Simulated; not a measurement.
# Zr3Sb4: from a guess to a relaxed structure, part 2 of 4

Where does this trial cell of Zr3Sb4 go when cell and atoms are let free?

DFT PBE, scalar-relativistic, plane waves, PAW. The steps go on from the part before.

## Step 3: Rough relaxation on the coarse mesh

Contents of input.yaml:

```yaml
crystal:
  lattice:
    - [4.08346869, 0.0, 0.0]
    - [0.0, 4.08346869, 0.0]
    - [0.0, 0.0, 11.54979359]
  atoms:
    - { symbol: Zr, position: [0.0, 0.0, 0.75] }
    - { symbol: Zr, position: [0.5, 0.5, 0.5] }
    - { symbol: Zr, position: [0.0, 0.0, 0.25] }
    - { symbol: Sb, position: [0.5, 0.0, 0.625] }
    - { symbol: Sb, position: [0.0, 0.5, 0.375] }
    - { symbol: Sb, position: [0.5, 0.0, 0.125] }
    - { symbol: Sb, position: [0.0, 0.5, 0.875] }
basis:
  ecutwfc: 420
kpoints:
  mp_grid: { grid: [4, 4, 2] }
hamiltonian:
  xc: pbe
scf:
  occupations: { method: gaussian, width: 0.1 }
  lower_state_search: "off"
output:
  forces: true
  stress: true
  eigenvalues: true
relax:
  adjacent_minimum: "off"
  f_tol: 0.04
  max_steps: 70
  cell: { stress_tol: 0.4 }
```

The run is started by

```
> dft run input.yaml --threads 1 --pin off --max-ram 2560MiB --backend cpu --events-out ev --progress --plain --runs-dir out
```

The log of the run:

```text
Warning: RAYON_NUM_THREADS=1 ignored (pool sized by the plan → 1); use --threads N
Engine: dft, x86_64-unknown-linux-gnu
Pseudopotentials: kind: paw
Pseudopotential: Zr, paw, valence charge 12, recommended cutoff 420 eV (normal), Zr.paw
Pseudopotential: Sb, paw, valence charge 15, recommended cutoff 420 eV (normal), Sb.paw
Functional definition: PBE
  parameter kappa = 0.804
  parameter beta = 0.06672455060314922
  exchange = pbe_x(kappa = kappa, mu = beta*pi^2/3)
  correlation = pbe_c(beta = beta)
Crystal: 7 atoms, lattice volume = 192.590 Å³
Basis set: ecut = 420 eV, 3791 PW (Γ), exchange–correlation on 60×60×160 points (8 copies of the dense FFT grid, shifted against one another)
Bands: 58, of which v1, the nominal top of the filled ones, is band 48 counted from 1 (47 counted from 0)
Symmetry: 8 space group operations
Space group: P-4m2 (ITA 115), of the structure as read, at distance tolerance 5.8e-5 Å
k-points: 12 of 32
Non-local potential: Zr, projectors of the file, l = 0: 3, l = 1: 2, l = 2: 2, l = 3: 2
Non-local potential: Sb, projectors of the file, l = 0: 2, l = 1: 2, l = 2: 2, l = 3: 2
PAW form: soft (Blöchl's): semilocal exchange-correlation on the pseudo side does not see the compensation charge
PAW one-centre angular grid: Zr, 590 points (default); XC on 64 Gauss nodes
PAW one-centre angular grid: Sb, 590 points (default); XC on 64 Gauss nodes
Initial density: superposition of atomic densities (neutral atoms: chi_scale 0, normalization atom), corrected by the library's trained network
Initial wavefunctions: pseudopotential atomic-orbital guess
Functional: x = pbe(κ = 0.804, μ = 0.2195149727645171), c = pbe(β = 0.06672455060314922)
SCF iter   1: F=—  HF=-38481.506310 eV  |F-HF|=—  |Δ(HF+E_count)|=         —  Δρ=5.32e-3  dr2=3.45e-1  ethr=1.77e-3  ⟨swp⟩=6.4  Hψ=2615  notcnv=0
preconditioner: auto → Kerker (q_TF=auto, 2.429 Å⁻¹)  [metal: Δε(μ)=0.071 eV  Ē_g=5.731 eV  σ=0.100 eV  W_gap=0.37  n_scr=48 (ndim 8)  ℏωp=15.1 eV  f_vac=0.002  D(μ)=5.66/eV (n_scr^D=48)]
SCF iter   2: F=—  HF=-38481.497957 eV  |F-HF|=—  |Δ(HF+E_count)|=   8.35e-3  Δρ=3.04e-3  dr2=1.12e-1  ethr=3.59e-4  ⟨swp⟩=1.0  Hψ=804  notcnv=0
SCF iter   3: F=—  HF=-38481.492276 eV  |F-HF|=—  |Δ(HF+E_count)|=   5.68e-3  Δρ=5.18e-4  dr2=1.68e-3  ethr=1.16e-4  ⟨swp⟩=1.2  Hψ=665  notcnv=0
SCF iter   4: F=—  HF=-38481.492145 eV  |F-HF|=—  |Δ(HF+E_count)|=   1.31e-4  Δρ=1.71e-4  dr2=1.25e-4  ethr=1.75e-6  ⟨swp⟩=2.0  Hψ=838  notcnv=0
SCF iter   5: F=—  HF=-38481.492135 eV  |F-HF|=—  |Δ(HF+E_count)|=   9.22e-6  Δρ=7.30e-5  dr2=2.30e-5  ethr=1.30e-7  ⟨swp⟩=2.3  Hψ=1012  notcnv=0
SCF iter   6: F=—  HF=-38481.492151 eV  |F-HF|=—  |Δ(HF+E_count)|=   1.61e-5  Δρ=2.49e-5  dr2=2.84e-6  ethr=2.39e-8  ⟨swp⟩=2.0  Hψ=859  notcnv=0
SCF iter   7: F=—  HF=-38481.492152 eV  |F-HF|=—  |Δ(HF+E_count)|=   4.24e-7  Δρ=7.80e-6  dr2=2.54e-7  ethr=2.96e-9  ⟨swp⟩=2.0  Hψ=857  notcnv=0
SCF iter   8: F=-38481.492152 eV  HF=-38481.492152 eV  |F-HF|=1.44e-8  |Δ(HF+E_count)|=   3.04e-8  Δρ=2.89e-6  dr2=3.30e-8  ethr=1.04e-10  ⟨swp⟩=9.8  Hψ=2610  notcnv=0
SCF 1 converged in 8 iterations: F = -38481.492152 eV  dr2 = 3.30e-8
relax step   1: F+E_penalty+E_count = -38481.49215190 eV  Δ(F+E_penalty+E_count) = +0.000e0 eV  max|allowed force component| = 3.915e0 eV/Å  Δτ_max = 0.0000 Å  P = +31.492 GPa  Ω = 192.590 Å³  (8 SCF iters, dr2 threshold 1.00e-7 eV, accepted)
Crystal: 7 atoms, lattice volume = 221.998 Å³
Basis set: ecut = 420 eV, 4361 PW (Γ), exchange–correlation on 60×60×160 points (8 copies of the dense FFT grid, shifted against one another)
Initial density: handed on by an earlier stage of this run
Initial wavefunctions: those handed on with the density
SCF iter   1: F=—  HF=-38486.944409 eV  |F-HF|=—  |Δ(HF+E_count)|=         —  Δρ=2.11e-2  dr2=7.72e0  ethr=3.10e-3  ⟨swp⟩=7.4  Hψ=2951  notcnv=0
preconditioner: auto → Resta (q_TF=auto, 2.373 Å⁻¹)  ε∞=7.6  [insulator: Δε(μ)=0.244 eV  Ē_g=5.476 eV  σ=0.100 eV  W_gap=0.70  n_scr=56 (ndim 8)  ℏωp=14.1 eV  f_vac=0.007  D(μ)=2.38/eV (n_scr^D=4)  ε∞_Penn≈7.6]
SCF iter   2: F=—  HF=-38486.231758 eV  |F-HF|=—  |Δ(HF+E_count)|=   7.13e-1  Δρ=7.81e-3  dr2=5.36e-1  ethr=3.10e-3  ⟨swp⟩=2.2  Hψ=906  notcnv=0  defer=36
preconditioner: auto → Kerker (q_TF=auto, 2.373 Å⁻¹)  [metal: Δε(μ)=0.042 eV  Ē_g=5.310 eV  σ=0.100 eV  W_gap=0.23  n_scr=56 (ndim 8)  ℏωp=14.1 eV  f_vac=0.009  D(μ)=6.69/eV (n_scr^D=56)]
SCF iter   3: F=—  HF=-38486.183054 eV  |F-HF|=—  |Δ(HF+E_count)|=   4.87e-2  Δρ=3.83e-3  dr2=3.45e-1  ethr=5.59e-4  ⟨swp⟩=2.1  Hψ=826  notcnv=0  defer=37
SCF iter   4: F=—  HF=-38486.185291 eV  |F-HF|=—  |Δ(HF+E_count)|=   2.24e-3  Δρ=3.58e-3  dr2=2.43e-1  ethr=3.60e-4  ⟨swp⟩=1.9  Hψ=765  notcnv=0  defer=37
SCF iter   5: F=—  HF=-38486.181465 eV  |F-HF|=—  |Δ(HF+E_count)|=   3.83e-3  Δρ=2.83e-3  dr2=1.76e-1  ethr=2.53e-4  ⟨swp⟩=1.0  Hψ=791  notcnv=0  defer=37
SCF iter   6: F=—  HF=-38486.174246 eV  |F-HF|=—  |Δ(HF+E_count)|=   7.22e-3  Δρ=1.17e-3  dr2=3.01e-2  ethr=1.84e-4  ⟨swp⟩=1.0  Hψ=659  notcnv=0  defer=37
SCF iter   7: F=—  HF=-38486.172853 eV  |F-HF|=—  |Δ(HF+E_count)|=   1.39e-3  Δρ=2.01e-4  dr2=9.01e-4  ethr=3.14e-5  ⟨swp⟩=1.0  Hψ=659  notcnv=0  defer=37
SCF iter   8: F=—  HF=-38486.172826 eV  |F-HF|=—  |Δ(HF+E_count)|=   2.68e-5  Δρ=3.08e-5  dr2=3.34e-6  ethr=9.38e-7  ⟨swp⟩=1.5  Hψ=676  notcnv=0  defer=37
SCF iter   9: F=—  HF=-38486.172764 eV  |F-HF|=—  |Δ(HF+E_count)|=   6.21e-5  Δρ=1.40e-5  dr2=2.49e-6  ethr=7.29e-10  ⟨swp⟩=12.5  Hψ=3040  notcnv=0
SCF iter  10: F=-38486.172764 eV  HF=-38486.172764 eV  |F-HF|=5.22e-9  |Δ(HF+E_count)|=   4.48e-8  Δρ=3.06e-6  dr2=3.33e-8  ethr=7.29e-10  ⟨swp⟩=3.0  Hψ=2193  notcnv=0
SCF 2 converged in 10 iterations: F = -38486.172764 eV  dr2 = 3.33e-8
relax step   2: F+E_penalty+E_count = -38486.17276428 eV  Δ(F+E_penalty+E_count) = -4.681e0 eV  max|allowed force component| = 1.234e0 eV/Å  Δτ_max = 0.1562 Å  P = +11.667 GPa  Ω = 221.998 Å³  energy of the carried Pulay correction = -6.472e-3 eV  (10 SCF iters, dr2 threshold 7.00e-7 eV, accepted)
Crystal: 7 atoms, lattice volume = 237.821 Å³
Basis set: ecut = 420 eV, 4659 PW (Γ), exchange–correlation on 60×60×160 points (8 copies of the dense FFT grid, shifted against one another)
SCF iter   1: F=—  HF=-38487.833395 eV  |F-HF|=—  |Δ(HF+E_count)|=         —  Δρ=1.60e-2  dr2=4.10e0  ethr=3.10e-3  ⟨swp⟩=8.1  Hψ=2708  notcnv=0
preconditioner: auto → Resta (q_TF=auto, 2.345 Å⁻¹)  ε∞=8.2  [insulator: Δε(μ)=0.112 eV  Ē_g=5.087 eV  σ=0.100 eV  W_gap=0.53  n_scr=56 (ndim 8)  ℏωp=13.6 eV  f_vac=0.002  D(μ)=2.52/eV (n_scr^D=4)  ε∞_Penn≈8.2]
SCF iter   2: F=—  HF=-38487.566487 eV  |F-HF|=—  |Δ(HF+E_count)|=   2.67e-1  Δρ=6.79e-3  dr2=1.54e-1  ethr=3.10e-3  ⟨swp⟩=1.9  Hψ=826  notcnv=0  defer=13
preconditioner: auto → Kerker (q_TF=auto, 2.345 Å⁻¹)  [metal: Δε(μ)=0.080 eV  Ē_g=5.005 eV  σ=0.100 eV  W_gap=0.41  n_scr=56 (ndim 8)  ℏωp=13.6 eV  f_vac=0.002  D(μ)=7.46/eV (n_scr^D=56)]
SCF iter   3: F=—  HF=-38487.555956 eV  |F-HF|=—  |Δ(HF+E_count)|=   1.05e-2  Δρ=3.32e-3  dr2=6.35e-2  ethr=1.60e-4  ⟨swp⟩=2.0  Hψ=780  notcnv=0  defer=30
SCF iter   4: F=—  HF=-38487.554684 eV  |F-HF|=—  |Δ(HF+E_count)|=   1.27e-3  Δρ=1.23e-3  dr2=1.04e-2  ethr=6.61e-5  ⟨swp⟩=1.5  Hψ=693  notcnv=0  defer=30
SCF iter   5: F=—  HF=-38487.554454 eV  |F-HF|=—  |Δ(HF+E_count)|=   2.30e-4  Δρ=4.28e-4  dr2=9.90e-4  ethr=1.09e-5  ⟨swp⟩=1.8  Hψ=691  notcnv=0  defer=30
SCF iter   6: F=—  HF=-38487.554513 eV  |F-HF|=—  |Δ(HF+E_count)|=   5.87e-5  Δρ=1.75e-4  dr2=9.14e-4  ethr=1.03e-6  ⟨swp⟩=2.0  Hψ=827  notcnv=0  defer=30
SCF iter   7: F=—  HF=-38487.554495 eV  |F-HF|=—  |Δ(HF+E_count)|=   1.77e-5  Δρ=4.45e-5  dr2=8.21e-6  ethr=9.52e-7  ⟨swp⟩=1.2  Hψ=670  notcnv=0  defer=30
SCF iter   8: F=—  HF=-38487.554453 eV  |F-HF|=—  |Δ(HF+E_count)|=   4.13e-5  Δρ=1.30e-5  dr2=1.64e-6  ethr=8.55e-9  ⟨swp⟩=2.0  Hψ=1123  notcnv=0  defer=31
SCF iter   9: F=-38487.554454 eV  HF=-38487.554454 eV  |F-HF|=9.32e-8  |Δ(HF+E_count)|=   2.72e-7  Δρ=4.90e-6  dr2=2.48e-7  ethr=7.29e-10  ⟨swp⟩=11.0  Hψ=2699  notcnv=0
SCF 3 converged in 9 iterations: F = -38487.554454 eV  dr2 = 2.48e-7
relax step   3: F+E_penalty+E_count = -38487.55445363 eV  Δ(F+E_penalty+E_count) = -1.382e0 eV  max|allowed force component| = 5.118e-1 eV/Å  Δτ_max = 0.1900 Å  P = +3.491 GPa  Ω = 237.821 Å³  energy of the carried Pulay correction = -9.590e-3 eV  (9 SCF iters, dr2 threshold 7.00e-7 eV, accepted)
[... from here on, the SCF cycles and remarks between the steps are left out ...]
relax step   4: F+E_penalty+E_count = -38487.80036971 eV  Δ(F+E_penalty+E_count) = -2.459e-1 eV  max|allowed force component| = 6.231e-2 eV/Å  Δτ_max = 0.1926 Å  P = +0.163 GPa  Ω = 240.452 Å³  energy of the carried Pulay correction = -1.009e-2 eV  (8 SCF iters, dr2 threshold 7.00e-7 eV, accepted)
relax step   5: F+E_penalty+E_count = -38487.80283596 eV  Δ(F+E_penalty+E_count) = -2.466e-3 eV  max|allowed force component| = 6.090e-2 eV/Å  Δτ_max = 0.0058 Å  P = +0.087 GPa  Ω = 241.052 Å³  energy of the carried Pulay correction = -1.020e-2 eV  (6 SCF iters, dr2 threshold 2.43e-7 eV, accepted)
relax step   6: F+E_penalty+E_count = -38487.81415226 eV  Δ(F+E_penalty+E_count) = -1.132e-2 eV  max|allowed force component| = 7.836e-2 eV/Å  Δτ_max = 0.0346 Å  P = +0.210 GPa  Ω = 239.525 Å³  energy of the carried Pulay correction = -9.913e-3 eV  (7 SCF iters, dr2 threshold 2.32e-7 eV, accepted)
relax step   7: F+E_penalty+E_count = -38487.87820563 eV  Δ(F+E_penalty+E_count) = -6.405e-2 eV  max|allowed force component| = 2.172e-1 eV/Å  Δτ_max = 0.0849 Å  P = +0.476 GPa  Ω = 236.070 Å³  energy of the carried Pulay correction = -9.256e-3 eV  (7 SCF iters, dr2 threshold 6.32e-7 eV, accepted)
relax step   8: F+E_penalty+E_count = -38488.21938754 eV  Δ(F+E_penalty+E_count) = -3.412e-1 eV  max|allowed force component| = 7.229e-1 eV/Å  Δτ_max = 0.1790 Å  P = +0.818 GPa  Ω = 229.311 Å³  energy of the carried Pulay correction = -7.942e-3 eV  (7 SCF iters, dr2 threshold 7.00e-7 eV, accepted)
relax step   9: F+E_penalty+E_count = -38488.90789738 eV  Δ(F+E_penalty+E_count) = -6.885e-1 eV  max|allowed force component| = 1.122e0 eV/Å  Δτ_max = 0.1987 Å  P = +0.591 GPa  Ω = 223.871 Å³  energy of the carried Pulay correction = -6.853e-3 eV  (8 SCF iters, dr2 threshold 7.00e-7 eV, accepted)
relax step  10: F+E_penalty+E_count = -38489.54068495 eV  Δ(F+E_penalty+E_count) = -6.328e-1 eV  max|allowed force component| = 9.663e-1 eV/Å  Δτ_max = 0.1949 Å  P = +0.853 GPa  Ω = 220.670 Å³  energy of the carried Pulay correction = -6.199e-3 eV  (7 SCF iters, dr2 threshold 7.00e-7 eV, accepted)
relax step  11: F+E_penalty+E_count = -38489.82579583 eV  Δ(F+E_penalty+E_count) = -2.851e-1 eV  max|allowed force component| = 2.170e-1 eV/Å  Δτ_max = 0.1350 Å  P = +0.430 GPa  Ω = 223.768 Å³  energy of the carried Pulay correction = -6.832e-3 eV  (7 SCF iters, dr2 threshold 7.00e-7 eV, accepted)
relax step  12: F+E_penalty+E_count = -38489.83556708 eV  Δ(F+E_penalty+E_count) = -9.771e-3 eV  max|allowed force component| = 3.839e-2 eV/Å  Δτ_max = 0.0226 Å  P = +0.284 GPa  Ω = 225.188 Å³  energy of the carried Pulay correction = -7.119e-3 eV  (6 SCF iters, dr2 threshold 7.00e-7 eV, accepted)
relax step  13: F+E_penalty+E_count = -38489.85845612 eV  Δ(F+E_penalty+E_count) = -2.289e-2 eV  max|allowed force component| = 3.997e-2 eV/Å  Δτ_max = 0.0000 Å  P = +0.472 GPa  Ω = 225.188 Å³  stress off target by 5.30e-1 GPa  SCF on the basis re-selected at this cell (its energy is not comparable with the rows above)  (5 SCF iters)
relax step  14: F+E_penalty+E_count = -38489.86228382 eV  Δ(F+E_penalty+E_count) = -3.828e-3 eV  max|allowed force component| = 2.661e-2 eV/Å  Δτ_max = 0.0124 Å  P = +0.025 GPa  Ω = 227.391 Å³  energy of the carried Pulay correction = -3.391e-4 eV  (5 SCF iters, dr2 threshold 7.00e-7 eV, accepted)
iter 1 solved again at ethr=2.51e-7 eV; its pass at ethr=3.10e-3 eV (dr2=2.41e-4 eV) is discarded
SCF iter   1: F=—  HF=-38489.862415 eV  |F-HF|=—  |Δ(HF+E_count)|=         —  Δρ=1.74e-5  dr2=4.69e-7  ethr=2.51e-7  ⟨swp⟩=3.2  Hψ=4762  notcnv=0
preconditioner: auto → LDOS  [metal: Δε(μ)=0.026 eV  Ē_g=5.282 eV  σ=0.100 eV  W_gap=0.15  n_scr=56 (ndim 8)  ℏωp=13.9 eV  f_vac=0.031  D(μ)=3.60/eV (n_scr^D=16)  β→1.0]
SCF iter   2: F=—  HF=-38489.862605 eV  |F-HF|=—  |Δ(HF+E_count)|=   1.90e-4  Δρ=9.48e-6  dr2=3.28e-7  ethr=4.89e-10  ⟨swp⟩=2.6  Hψ=1247  notcnv=0
SCF iter   3: F=—  HF=-38489.862605 eV  |F-HF|=—  |Δ(HF+E_count)|=   1.01e-7  Δρ=2.82e-6  dr2=3.28e-8  ethr=3.42e-10  ⟨swp⟩=2.0  Hψ=1238  notcnv=0
SCF iter   4: F=—  HF=-38489.862605 eV  |F-HF|=—  |Δ(HF+E_count)|=   1.46e-8  Δρ=1.19e-6  dr2=8.10e-9  ethr=3.42e-11  ⟨swp⟩=2.7  Hψ=1195  notcnv=0
SCF iter   5: F=-38489.862605 eV  HF=-38489.862605 eV  |F-HF|=8.95e-10  |Δ(HF+E_count)|=   1.80e-9  Δρ=3.24e-7  dr2=2.01e-10  ethr=4.67e-12  ⟨swp⟩=6.4  Hψ=2317  notcnv=0
SCF 15 converged in 5 iterations: F = -38489.862605 eV  dr2 = 2.01e-10
relax step  15: F+E_penalty+E_count = -38489.86260533 eV  Δ(F+E_penalty+E_count) = -3.215e-4 eV  max|allowed force component| = 2.666e-2 eV/Å  Δτ_max = 0.0000 Å  P = +0.023 GPa  Ω = 227.391 Å³  stress off target by 3.01e-2 GPa  SCF on the basis re-selected at this cell (its energy is not comparable with the rows above)  (5 SCF iters)
basis re-selected at this cell: Δ(F+E_penalty+E_count) = -3.215e-4 eV, ΔP = -0.002 GPa vs the last step (what re-selecting the basis moved, of the pressure what is left beyond the Pulay correction that the steps carried, after the strain that the cell walked since its last selection, with what the two solves' SCF thresholds leave and, on support functions, any second-order correction that the steps lacked; it is no measure of the basis error at this ecutwfc). This SCF's stress stands 3.01e-2 GPa from its target on what of the cell is left free (relax.cell.stress_tol is 4.00e-1 GPa) and its largest allowed force component is 2.67e-2 eV/Å (relax.f_tol is 4.00e-2 eV/Å): within both
SCF converged after 5 iterations
Free energy (F): -38489.862605 eV
Harris-Foulkes:  -38489.862605 eV  (|F-HF|=8.95e-10)
Internal energy: -38489.844624 eV  (E = F + TS)
E sigma→0 (E₀):  -38489.853615 eV
Entropy (-TS):   -0.017981 eV (-2.569 meV/atom)
Fermi energy:    9.023010 eV
--- Per-component energies (eV) ---
  E_band       = -1209.225865
  E_kinetic    = 1825.021640
  E_local      = -10479.388921  (includes V_loc(G=0)·N_el)
  E_nonlocal   = 1695.498644
  E_hartree    = 4467.119398
  E_xc         = -1035.929102
  E_vxc        = -954.331710  (∫ρ·V_xc dr)
  E_paw        = -27169.961647  (= ΣΔE_a)
  E_vpaw       = -2230.264976  (= ΣTr[D̂ρ^β])
  E_aug_tail   = 0.000068  (compensation charges beyond the density's cutoff)
  E_ewald      = -7792.204705
  E_smearing   = -0.017981  (= −TS)
  E_closure    = 0.000000  (closes the sum)
  Σ components = -38489.862605   (vs F -38489.862605, Δ=0.00e0)
--- Forces (eV/Å), atoms counted from 1 ---
  atom   1  Zr    -0.00000000    -0.00000000    -0.02666093
  atom   2  Zr    -0.00000000    -0.00000000     0.00000000
  atom   3  Zr    -0.00000000    -0.00000000     0.02666093
  atom   4  Sb    -0.00000000    -0.00000000     0.00296106
  atom   5  Sb    -0.00000000    -0.00000000    -0.00296106
  atom   6  Sb     0.00000000     0.00000000    -0.00174005
  atom   7  Sb     0.00000000     0.00000000     0.00174005
  max |Σ_I F_I| component: 8.13e-17 eV/Å
--- Stress (GPa, compression-positive) ---
        0.030129       0.000000      -0.000000
        0.000000       0.030129       0.000000
       -0.000000       0.000000       0.009420
  P = ⅓ Tr σ = 0.0232 GPa (0.232 kbar)
--- Band table (eV; the first three rows and the last of 12) ---
  k-point 0: bands = ["-40.8968", "-40.6961", "-40.6891", "-20.1137", "-20.1020", "-20.0252", "-20.0088", "-20.0088", "-19.9533", "-19.9533", "-19.9472", "-19.9233", "-19.8542", "-19.3852", "-19.3852", "-19.3539", "-19.2707", "-19.2707", "-19.2454", "-19.2220", "-19.2204", "-19.2148", "-19.2140", "-18.8148", "-18.7819", "-18.7819", "-18.7447", "-18.7447", "-18.6748", "-18.6701", "-18.6701", "-18.6037", "-2.3701", "-0.2953", "0.0479", "1.4533", "4.6056", "4.8293", "4.8293", "5.5371", "6.9403", "6.9513", "6.9513", "7.3566", "7.6404", "7.6404", "8.2249", "9.4989", "9.5725", "9.8366", "9.8376", "9.8511", "9.8563", "9.8563", "10.7817", "10.7817", "10.9729", "11.3720"]
  k-point 1: bands = ["-40.8968", "-40.6961", "-40.6891", "-20.1137", "-20.1020", "-20.0252", "-20.0088", "-20.0088", "-19.9533", "-19.9533", "-19.9472", "-19.9233", "-19.8542", "-19.3848", "-19.3848", "-19.3540", "-19.2712", "-19.2712", "-19.2449", "-19.2222", "-19.2203", "-19.2148", "-19.2140", "-18.8180", "-18.7728", "-18.7728", "-18.7556", "-18.7556", "-18.6680", "-18.6680", "-18.6667", "-18.6088", "-2.3634", "-0.4287", "0.2124", "1.4338", "4.3921", "4.8291", "4.8291", "6.0104", "6.9134", "6.9684", "6.9684", "7.0571", "7.6055", "7.6055", "8.0064", "9.4177", "9.5277", "9.7202", "9.9251", "9.9251", "9.9411", "10.4746", "10.7827", "10.7827", "11.1443", "11.4712"]
  k-point 2: bands = ["-40.8966", "-40.6958", "-40.6890", "-20.1010", "-20.0809", "-20.0389", "-20.0029", "-19.9904", "-19.9723", "-19.9573", "-19.9546", "-19.9119", "-19.8624", "-19.3853", "-19.3672", "-19.3357", "-19.2711", "-19.2642", "-19.2447", "-19.2210", "-19.2197", "-19.2156", "-19.2152", "-18.8375", "-18.7970", "-18.7745", "-18.7644", "-18.7471", "-18.7134", "-18.6758", "-18.6704", "-18.5872", "-1.9905", "-0.1373", "0.0873", "0.6042", "4.8814", "5.1672", "5.4979", "5.6999", "6.5195", "6.7177", "7.0221", "7.1557", "7.4797", "7.5877", "8.3694", "8.5936", "9.2578", "9.5801", "9.6048", "9.6895", "10.0929", "10.5434", "10.7139", "10.8270", "10.9722", "11.2280"]
  k-point 11: bands = ["-40.8962", "-40.6951", "-40.6888", "-20.0713", "-20.0713", "-20.0409", "-20.0409", "-19.9978", "-19.9817", "-19.9493", "-19.9198", "-19.8709", "-19.8709", "-19.3494", "-19.3074", "-19.3074", "-19.2568", "-19.2526", "-19.2432", "-19.2286", "-19.2286", "-19.2175", "-19.2175", "-18.8591", "-18.8591", "-18.8107", "-18.7762", "-18.7762", "-18.7440", "-18.7440", "-18.7034", "-18.5449", "-0.4269", "-0.4269", "0.3616", "0.3616", "3.2802", "4.0739", "5.8085", "5.8902", "6.6283", "6.6283", "7.1193", "7.3001", "7.4479", "7.4479", "8.7351", "8.7351", "8.7608", "8.8654", "9.6375", "9.8437", "9.9093", "10.0039", "10.0655", "10.3767", "10.3767", "10.3832"]
--- Relaxed structure (13 steps of the walk, 13 accepted, 2 SCFs on fresh bases) ---
  F+E_penalty+E_count = -38489.86260533 eV   max|allowed force component| = 2.666e-2 eV/Å   (the final SCF, on the basis selected at the relaxed cell)
  cell:  # Å, volume = 227.3906 Å³
    - [4.6122462449603425, 2.315124811461839e-33, -1.646121832855587e-32]
    - [2.315124811461839e-33, 4.6122462449603425, 0.0]
    - [-4.6559356362971177e-32, 0.0, 10.68925823345667]
  atoms:
    - { symbol: Zr, position: [7.079137088746488e-33, 5.271098971615262e-82, 0.8332038214958729] }
    - { symbol: Zr, position: [0.5, 0.5, 0.5] }
    - { symbol: Zr, position: [-8.001573612571969e-33, 6.588873714519077e-82, 0.166796178504127] }
    - { symbol: Sb, position: [0.5, -3.3075964130934996e-66, 0.6527638674384574] }
    - { symbol: Sb, position: [-1.4251338989985764e-33, 0.5, 0.3472361325615426] }
    - { symbol: Sb, position: [0.5, -3.5970722720464516e-68, 0.0070989277847251855] }
    - { symbol: Sb, position: [6.934697130895705e-33, 0.5, 0.992901072215275] }
```

Run time: 6.2 min. Hardware: 1 thread of Intel Xeon at 2.50GHz (Skylake/Cascade Lake), shared host; peak memory 0.5 GiB.

Relaxation path:

| step | energy from step 1 (eV/cell) | largest force component (eV/Å) | pressure (GPa) | volume (Å³) |
| --- | --- | --- | --- | --- |
| 1 | 0.0000 | 3.9147 | 31.49 | 192.59 |
| 2 | -4.6806 | 1.2341 | 11.67 | 222.00 |
| 3 | -6.0623 | 0.5118 | 3.49 | 237.82 |
| 4 | -6.3082 | 0.0623 | 0.16 | 240.45 |
| 5 | -6.3107 | 0.0609 | 0.09 | 241.05 |
| 6 | -6.3220 | 0.0784 | 0.21 | 239.52 |
| 7 | -6.3861 | 0.2172 | 0.48 | 236.07 |
| 8 | -6.7272 | 0.7229 | 0.82 | 229.31 |
| 9 | -7.4157 | 1.1218 | 0.59 | 223.87 |
| 10 | -8.0485 | 0.9663 | 0.85 | 220.67 |
| 11 | -8.3336 | 0.2170 | 0.43 | 223.77 |
| 12 | -8.3434 | 0.0384 | 0.28 | 225.19 |
| 13 | -8.3663 | 0.0400 | 0.47 | 225.19 |
| 14 | -8.3701 | 0.0266 | 0.03 | 227.39 |
| 15 | -8.3705 | 0.0267 | 0.02 | 227.39 |

Step 1 is the start. Steps 13, 15 each repeat the geometry before them on a plane-wave basis chosen anew, so the energy can jump there without any move.

|  | before | after | change |
| --- | --- | --- | --- |
| a (Å) | 4.083 | 4.612 | +12.9 % |
| b (Å) | 4.083 | 4.612 | +12.9 % |
| c (Å) | 11.550 | 10.689 | -7.5 % |
| volume (Å³/atom) | 27.51 | 32.48 | +18.1 % |
| shortest distance (Å) | 2.501 | 2.826 | +13.0 % |
| space group (0.01 Å) | P-4m2 | P-4m2 | same |

The run keeps the 8 symmetry operations of the start, so it could not have lowered the symmetry.

(Part 2 of 4 ends here.)
